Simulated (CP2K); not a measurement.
**PM6 run of InHClOF (SMILES [OH][In]([F])[Cl])**

We compute the energy of InHClOF. 

Program for the calculation: CP2K 2026.2.

1 further run of the same task is left out (it didn't finish).

## 1. The system as given

InHClOF has 5 atoms, charge 0, and is taken as a singlet. As SMILES, `[OH][In]([F])[Cl]`. Geometry: a GFN2-xTB relaxation, a rough one for these elements and not checked as a minimum. This is one conformer, not always the lowest.

Bond lengths: O1–In2 1.942 Å, In2–F3 1.953 Å, In2–Cl4 2.285 Å, O1–H5 0.959 Å. Angles: O1–In2–F3 115.5°, O1–In2–Cl4 122.1°, F3–In2–Cl4 122.4°, In2–O1–H5 110.9°.

## 2. A single-point energy at PM6

gas.inp

```
&GLOBAL
   PROJECT gas
   RUN_TYPE ENERGY
   PRINT_LEVEL MEDIUM
&END GLOBAL

&FORCE_EVAL
   METHOD Quickstep
   &DFT
      &QS
         METHOD PM6
         EPS_DEFAULT 1.0E-10
         &SE
            &COULOMB
               CUTOFF [angstrom] 50
               RC_RANGE [angstrom] 0
            &END COULOMB
            &EXCHANGE
               CUTOFF [angstrom] 50
               RC_RANGE [angstrom] 0
            &END EXCHANGE
         &END SE
      &END QS
      &POISSON
         PERIODIC NONE
         POISSON_SOLVER ANALYTIC
      &END POISSON
      &SCF
         SCF_GUESS ATOMIC
         EPS_SCF 1.0E-07
         MAX_SCF 50
         &OT
            MINIMIZER CG
            PRECONDITIONER FULL_ALL
         &END OT
         &OUTER_SCF
            EPS_SCF 1.0E-07
            MAX_SCF 8
         &END OUTER_SCF
      &END SCF
      # extra output
      &PRINT
         &MOMENTS
            PERIODIC F
            REFERENCE COM
            MAX_MOMENT 1
         &END MOMENTS
         &MO_CUBES
            NLUMO 5
            NHOMO -1
            WRITE_CUBE F
         &END MO_CUBES
         &HIRSHFELD OFF
         &END HIRSHFELD
      &END PRINT
   &END DFT
   # structure
   &SUBSYS
      # vacuum box
      &CELL
         ABC 11 11.4 10.2
         PERIODIC NONE
      &END CELL
      &COORD
         SCALED T
         O    0.52529545   0.61053421   0.53039412
         In   0.51285455   0.44128246   0.51387059
         F    0.63769909   0.35126491   0.60563725
         Cl   0.36230091   0.35383246   0.39436275
         H    0.46118545   0.64873509   0.48318725
      &END COORD
   &END SUBSYS
&END FORCE_EVAL
```

On the command line:

```bash
$ OMP_NUM_THREADS=1 cp2k.psmp gas.inp > gas.out
```

Output:

```text
CP2K| version string:                                       CP2K version 2026.2
[...]
 GLOBAL| Method name                                                        CP2K
[...]
 GLOBAL| Run type                                                         ENERGY
[...]
                             - Atoms:                                          5
[...]
                             - Spherical basis functions:                     22
[...]
 Number of electrons:                                                         24
[...]
     1 OT CG       0.15E+00    0.0     0.30767373       -37.1625055859 -3.72E+01
[...]
     1 OT CG       0.15E+00    0.0     0.00000005       -39.9394863751 -5.68E-14
  *** SCF run converged in     1 steps ***
  Core-core repulsion energy [eV]:                            999.95738761024461
  Core Hamiltonian energy [eV]:                             -1821.56074203414937
  Two-electron integral energy [eV]:                         -530.41068072324822
  Electronic energy [eV]:                                   -2086.76608239577354
  Total energy [eV]:                                        -1086.80869478552904
  Atomic reference energy [eV]:                              1081.48106085292989
  Heat of formation [kcal/mol]:                              -122.85816686757921
[...]
 SE_DIPOLE| Moment [Debye]          1.71596363      -0.69650814       1.17530103
 SE_DIPOLE| Derivative [a.u.]       0.00000000       0.00000000       0.00000000
 *** WARNING in qs_scf_post_se.F:140 :: Printing of MO cube files not ***
 *** implemented for Semi-Empirical method.                           ***
 ENERGY| Total FORCE_EVAL ( QS ) energy [hartree]            -39.939486375062614
[...]
```

Wall time 0.76 s (1 thread of Arm Neoverse V1, shared host).

## 3. Outcome

Level: PM6.

| quantity | value |
| --- | --- |
| total energy | -39.93949 Eh |
| dipole moment | 2.19 D |
| heat of formation | -122.9 kcal/mol |
